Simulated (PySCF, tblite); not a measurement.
**C2H8GeO3Si: geometry, infrared bands and NMR shifts**

What infrared bands and NMR shifts should C2H8GeO3Si (`[SiH3][O][Ge@H]1[CH2]OC[O]1`) show?

Programs: tblite 0.8.0 and PySCF 2.14.0, with density-fitted response routines of our own. Each step states its level of theory. These are calculated values for one molecule in the gas phase, unless marked as measured. Atoms are numbered from 0 throughout.

### Step 1. The molecule as given

15 atoms, charge 0, multiplicity 1; geometry from: force field or distance geometry start.

Bonds of the start (Å): Si0–O1 1.74, O1–Ge2 1.79, Ge2–C3 1.90, C3–O4 1.40, O4–C5 1.43, C5–O6 1.41, O6–Ge2 1.79, Si0–H7 1.47, Si0–H8 1.47, Si0–H9 1.48, Ge2–H10 1.55, C3–H11 1.10, C3–H12 1.13, C5–H13 1.12, C5–H14 1.11.

### Step 2. Relaxing the molecule with GFN2-xTB

Job settings and geometry (Å):

```
{"job": {"kind": "relax", "xc": "GFN2-xTB", "basis": "xTB"}, "charge": 0, "multiplicity": 1}
Si     2.639000    -0.211200    -0.082200
O      1.337300     0.235700    -1.140900
Ge    -0.074800    -0.681100    -0.535900
C     -0.892600     0.192700     0.933600
O     -2.213100     0.422800     0.542400
C     -2.208100     0.639100    -0.872400
O     -1.491400    -0.357800    -1.573400
H      3.854900     0.511200    -0.484600
H      2.886900    -1.659100    -0.164900
H      2.301700     0.164500     1.309100
H      0.156300    -2.198100    -0.343700
H     -0.380800     1.139900     1.170900
H     -0.886900    -0.480400     1.838500
H     -1.777100     1.643500    -1.107500
H     -3.255800     0.646300    -1.227400
```

Run with:

```
$ OMP_NUM_THREADS=1 python probes_run.py task.json out
```

One launch serves the whole session: the jobs run in the order shown.

Log:

```text
step      E/eV     max force
  0    -660.57146    2.355
  1    -660.76156    1.676
  2    -660.85123    0.730
  3    -660.88700    0.814
  4    -660.95567    0.535
  5    -660.98462    0.553
  6    -661.02434    0.578
  7    -661.04926    0.452
  8    -661.07426    0.369
  9    -661.09884    0.445
 10    -661.12441    0.552
 11    -661.15212    0.538
 12    -661.18039    0.377
 13    -661.19933    0.345
 14    -661.21006    0.278
 15    -661.22179    0.275
 16    -661.23369    0.309
 17    -661.24453    0.312
 18    -661.25409    0.226
 19    -661.26178    0.244
 20    -661.26899    0.265
 21    -661.27705    0.310
 22    -661.28530    0.270
 23    -661.29212    0.215
 24    -661.29705    0.174
 25    -661.30078    0.173
 26    -661.30399    0.171
 27    -661.30637    0.104
 28    -661.30790    0.101
 29    -661.30926    0.123
 30    -661.31113    0.163
 31    -661.31363    0.176
 32    -661.31615    0.129
 33    -661.31805    0.094
 34    -661.31948    0.134
 35    -661.32090    0.147
 36    -661.32251    0.123
 37    -661.32429    0.090
 38    -661.32589    0.131
 39    -661.32829    0.162
 40    -661.33184    0.210
 41    -661.33610    0.181
 42    -661.33939    0.132
 43    -661.34145    0.131
 44    -661.34323    0.151
 45    -661.34531    0.168
 46    -661.34723    0.129
 47    -661.34860    0.089
 48    -661.34950    0.099
 49    -661.35027    0.097
 50    -661.35110    0.090
 51    -661.35215    0.074
 52    -661.35310    0.089
 53    -661.35438    0.092
 54    -661.35593    0.099
 55    -661.35734    0.082
 56    -661.35827    0.064
 57    -661.35903    0.077
 58    -661.35941    0.134
 59    -661.36058    0.082
 60    -661.36148    0.071
 61    -661.36339    0.094
 62    -661.36427    0.079
 63    -661.36580    0.093
 64    -661.36782    0.166
 65    -661.36950    0.180
 66    -661.37187    0.107
 67    -661.37380    0.337
 68    -661.37687    0.126
 69    -661.37840    0.095
 70    -661.38130    0.212
 71    -661.38394    0.115
 72    -661.38825    0.086
 73    -661.39043    0.261
 74    -661.39317    0.099
 75    -661.39441    0.073
 76    -661.39585    0.157
 77    -661.39670    0.088
 78    -661.39723    0.062
 79    -661.39762    0.048
 80    -661.39789    0.044
 81    -661.39815    0.047
 82    -661.39834    0.036
 83    -661.39853    0.035
 84    -661.39866    0.021
 85    -661.39873    0.017
 86    -661.39875    0.012
 87    -661.39878    0.015
 88    -661.39880    0.018
 89    -661.39883    0.015
 90    -661.39885    0.010
```

The steps of the relaxation: (not every step is listed)

| step | energy from step 0 (eV) | largest force (eV/Å) |
| --- | --- | --- |
| 0 | 0.0000 | 2.3548 |
| 1 | -0.1901 | 1.6761 |
| 2 | -0.2798 | 0.7305 |
| 3 | -0.3155 | 0.8136 |
| 4 | -0.3842 | 0.5354 |
| 5 | -0.4132 | 0.5531 |
| 6 | -0.4529 | 0.5777 |
| 7 | -0.4778 | 0.4521 |
| 8 | -0.5028 | 0.3687 |
| 15 | -0.6503 | 0.2749 |
| 22 | -0.7138 | 0.2703 |
| 29 | -0.7378 | 0.1227 |
| 36 | -0.7510 | 0.1230 |
| 43 | -0.7700 | 0.1306 |
| 50 | -0.7796 | 0.0897 |
| 57 | -0.7876 | 0.0766 |
| 64 | -0.7964 | 0.1664 |
| 71 | -0.8125 | 0.1153 |
| 78 | -0.8258 | 0.0620 |
| 85 | -0.8273 | 0.0170 |
| 86 | -0.8273 | 0.0119 |
| 87 | -0.8273 | 0.0151 |
| 88 | -0.8273 | 0.0182 |
| 89 | -0.8274 | 0.0149 |
| 90 | -0.8274 | 0.0105 |

Distances of close pairs at the start and the end, largest changes first:

| bond | before (Å) | after (Å) | change (Å) |
| --- | --- | --- | --- |
| Si0–Ge2 | 2.791 | 3.263 | +0.472 |
| Ge2–C3 | 1.895 | 2.015 | +0.120 |
| Si0–O1 | 1.736 | 1.631 | -0.105 |
| O1–Ge2 | 1.789 | 1.728 | -0.061 |
| C3–H12 | 1.128 | 1.087 | -0.041 |
| Ge2–H10 | 1.546 | 1.510 | -0.037 |
| O4–C5 | 1.431 | 1.403 | -0.028 |
| C5–O6 | 1.414 | 1.392 | -0.022 |

The end geometry stands in the next job.

### Step 3. Harmonic vibrations with GFN2-xTB

Job settings and geometry (Å):

```
{"job": {"kind": "ir", "xc": "GFN2-xTB", "basis": "xTB"}, "charge": 0, "multiplicity": 1}
Si     2.839573    -0.110446    -0.268407
O      1.393583    -0.686986     0.218003
Ge    -0.270621    -1.071465    -0.043388
C     -1.493697    -0.001373     1.147535
O     -2.412000     0.501473     0.217820
C     -1.766749     0.863536    -0.974324
O     -0.917056    -0.140585    -1.430030
H      2.689208     0.692660    -1.481936
H      3.679197    -1.285663    -0.497282
H      3.290239     0.697078     0.865861
H     -0.307762    -2.516953    -0.476953
H     -0.912182     0.800841     1.626797
H     -2.051547    -0.555725     1.898338
H     -1.205700     1.802455    -0.827927
H     -2.558899     1.019144    -1.712399
```

Log:

```text
mode    cm-1     km/mol
  1     -47.6      3.54
  2     -20.6      0.34
  3      52.3      1.40
  4      75.4      4.72
  5     161.5     10.22
  6     224.5     22.53
  7     268.9     19.80
  8     309.0      2.75
  9     404.1     58.06
 10     472.2     62.89
 11     503.8    109.48
 12     584.3     14.75
 13     603.1     44.91
 14     620.9     66.21
 15     635.0     97.74
 16     674.8    123.48
 17     759.3    220.76
 18     773.0    118.06
 19     776.3    176.08
 20     815.5    424.09
 21     927.3    396.13
 22     943.7    121.40
 23     998.6     72.01
 24    1058.9    124.00
 25    1095.7     87.59
 26    1160.8     18.71
 27    1184.4     26.44
 28    1239.0     15.51
 29    1329.6     14.75
 30    1416.6      0.97
 31    1479.9      1.71
 32    1887.5    344.97
 33    2235.2    363.88
 34    2242.1    354.61
 35    2258.2     84.48
 36    2818.3     64.58
 37    2827.2     65.93
 38    2959.2     39.03
 39    3000.9     10.85
```

The strongest bands and the atoms that carry them (share of the mass-weighted mode):

| cm⁻¹ | km/mol | atoms |
| --- | --- | --- |
| 759 | 220.8 | H9 50 %, H8 41 % |
| 776 | 176.1 | H7 28 %, H12 22 %, C3 13 %, H11 11 % |
| 816 | 424.1 | H9 32 %, H8 29 %, H7 23 %, Si0 13 % |
| 927 | 396.1 | O1 72 %, Si0 16 % |
| 1059 | 124.0 | C5 33 %, O6 19 %, H13 14 %, O4 11 % |
| 1888 | 345.0 | H10 98 % |
| 2235 | 363.9 | H7 53 %, H9 40 % |
| 2242 | 354.6 | H8 40 %, H9 40 %, H7 16 % |

### Step 4. Nuclear shieldings: PBE0/pcSseg-1

Same as in step 3 but for these lines:

```diff
@@ -1,2 +1,2 @@
-{"job": {"kind": "ir", "xc": "GFN2-xTB", "basis": "xTB"}, "charge": 0, "multiplicity": 1}
+{"job": {"kind": "nmr", "xc": "PBE0", "basis": "pcSseg-1"}, "charge": 0, "multiplicity": 1}
 Si     2.839573    -0.110446    -0.268407
```

Level: GIAO PBE0/pcSseg-1 NMR shielding, non-relativistic, gas phase.

Log:

```text
coarse grid: 59504 points
cycle   1  E = -2671.9976866027  dE =  3.538e-01  |g| = 1.413e+00  |ddm| = 3.660e+00
cycle   2  E = -2671.5532892804  dE =  4.444e-01  |g| = 2.088e+00  |ddm| = 2.218e+00
cycle   3  E = -2672.2495359929  dE = -6.962e-01  |g| = 2.269e-01  |ddm| = 1.607e+00
cycle   4  E = -2672.2572726587  dE = -7.737e-03  |g| = 9.797e-02  |ddm| = 2.085e-01
cycle   5  E = -2672.2585845148  dE = -1.312e-03  |g| = 2.429e-02  |ddm| = 8.020e-02
cycle   6  E = -2672.2586862081  dE = -1.017e-04  |g| = 6.473e-03  |ddm| = 2.007e-02
cycle   7  E = -2672.2586921471  dE = -5.939e-06  |g| = 1.298e-03  |ddm| = 4.765e-03
final grid: 123984 points
cycle   8  E = -2672.2586573881  dE =  1.742e-07  |g| = 1.658e-03  |ddm| = 2.541e-03
cycle   9  E = -2672.2586567628  dE =  6.253e-07  |g| = 2.452e-03  |ddm| = 3.015e-03
cycle  10  E = -2672.2586579517  dE = -1.189e-06  |g| = 2.625e-04  |ddm| = 1.750e-03
cycle  11  E = -2672.2586579642  dE = -1.248e-08  |g| = 4.912e-05  |ddm| = 1.982e-04
cycle  12  E = -2672.2586579646  dE = -4.020e-10  |g| = 5.309e-06  |ddm| = 3.455e-05
converged SCF energy = -2672.2586579646

GIAO shielding tensors (ppm)
atom      isotropic    diamagn.    paramagn.     s11        s22        s33       span
  0 Si     387.925     880.120    -492.195    348.828    352.042    462.906    114.078
  1 O      310.481     406.281     -95.800    244.905    313.371    373.167    128.262
  2 Ge    1300.943    2756.932   -1455.989   1260.670   1298.103   1344.055     83.386
  3 C      124.332     251.710    -127.378     92.178    115.342    165.475     73.298
  4 O      254.121     395.286    -141.165    165.644    239.809    356.910    191.266
  5 C       88.330     242.573    -154.243     56.950     96.532    111.508     54.559
  6 O      236.638     403.405    -166.767    159.386    205.293    345.234    185.848
  7 H       26.436      29.974      -3.538     22.561     25.419     31.329      8.769
  8 H       26.440      28.617      -2.177     22.692     24.569     32.059      9.367
  9 H       26.498      29.536      -3.037     22.618     24.763     32.114      9.496
 10 H       25.756      28.294      -2.538     18.529     20.569     38.170     19.642
 11 H       28.388      31.320      -2.932     22.906     27.431     34.826     11.919
 12 H       27.438      29.309      -1.871     23.585     26.258     32.470      8.885
 13 H       26.660      30.624      -3.964     21.317     25.675     32.987     11.670
 14 H       26.111      27.532      -1.421     20.910     25.235     32.188     11.278
```

Run time: 51 s. Hardware: 1 thread of Arm Neoverse N1, shared host; peak memory 0.99 GiB.

Shifts follow as δ = σ(reference) − σ, with reference shieldings (ppm) from runs at the same level and on the same kind of geometry: ¹H TMS 31.72, ¹³C TMS 186.9, ²⁹Si TMS 349.2, ¹⁷O H2O 336.1, ⁷³Ge GeMe4 1331. The references are single molecules in the gas phase, so shifts against H2O, NH3, PH3, H3PO4 or CFCl3 are not on the usual liquid scales and can be off by tens of ppm. Atoms listed in one row are averaged.

| atoms | environment | σ (ppm) | δ (ppm) |
| --- | --- | --- | --- |
| C5 | sp3 carbon bearing two oxygens | 88.3 | 98.6 |
| C3 | sp3 CH2 bonded to Ge and O | 124.3 | 62.6 |
| H10 | hydrogen on a germanium bonded to C, 2 O, in a 5-membered ring | 25.76 | 5.96 |
| H14 | hydrogen on an sp3 carbon bearing two oxygens | 26.11 | 5.61 |
| H7, H8, H9 | hydrogen on a silicon bonded to O | 26.46 | 5.26 |
| H13 | hydrogen on an sp3 carbon bearing two oxygens | 26.66 | 5.06 |
| H12 | hydrogen on an sp3 CH2 bonded to Ge and O | 27.44 | 4.28 |
| H11 | hydrogen on an sp3 CH2 bonded to Ge and O | 28.39 | 3.33 |
| Si0 | silicon bonded to O, 3 H | 387.9 | -38.8 |
| O6 | oxygen bonded to C, Ge, in a 5-membered ring | 236.6 | 99.4 |
| O4 | ether oxygen | 254.1 | 82.0 |
| O1 | oxygen bonded to Ge, Si | 310.5 | 25.6 |
| Ge2 | germanium bonded to C, 2 O, H, in a 5-membered ring | 1301 | 30 |

Charges from the same density, by scheme (e):

| atoms | Mulliken | IAO | Hirshfeld | ESP fit |
| --- | --- | --- | --- | --- |
| Si0 | 0.74 | 0.88 | 0.38 | 0.69 |
| O1 | -0.86 | -0.86 | -0.33 | -0.57 |
| Ge2 | 1.04 | 1.12 | 0.51 | 0.79 |
| C3 | -0.18 | -0.30 | -0.07 | -0.29 |
| O4 | -0.49 | -0.38 | -0.15 | -0.29 |
| C5 | 0.34 | 0.13 | 0.06 | 0.12 |
| O6 | -0.70 | -0.63 | -0.26 | -0.45 |

Mayer bond orders: Si0–O1 0.93, O1–Ge2 0.77, Ge2–C3 0.93, C3–O4 0.91, O4–C5 0.94, C5–O6 0.97, O6–Ge2 0.81.

Ring of atoms Ge2, C3, O4, C5, O6: NICS(0) -8.1, NICS(1) -3.6, NICS(1)zz -5.7 ppm (means of both faces).

### Step 5. Summary of results

| quantity | value |
| --- | --- |
| strongest single infrared mode (GFN2-xTB) | 816 cm⁻¹, 424 km/mol |
| zero-point energy (GFN2-xTB) | 59.7 kcal/mol |
| ¹³C shifts against TMS (PBE0/pcSseg-1) | 98.6, 62.6 ppm |
| ¹H shifts against TMS (PBE0/pcSseg-1, means over atoms taken as alike) | 5.96, 5.61, 5.26, 5.06, 4.28, 3.33 ppm |
| ²⁹Si shifts against TMS (PBE0/pcSseg-1) | -38.8 ppm |
| ¹⁷O shifts against H2O (PBE0/pcSseg-1) | 99.4, 82.0, 25.6 ppm |
| ⁷³Ge shifts against GeMe4 (PBE0/pcSseg-1) | 30 ppm |

**Reading.** Relaxing lowered the energy by 0.827 eV in 90 steps; the close pair that moved most is Si0–Ge2, from 2.791 to 3.263 Å. The lowest mode is imaginary (48i cm⁻¹), so the xTB geometry is not a minimum. The strongest single mode, at 816 cm⁻¹, is spread over several atoms, H9, H8, H7, Si0 among them. GFN2-xTB is a fitted tight-binding method: band positions and strengths are rough. Its intensities can rank the bands wrongly. Spin-orbit coupling is left out, which matters for shieldings and couplings at and beside the heavy atoms.
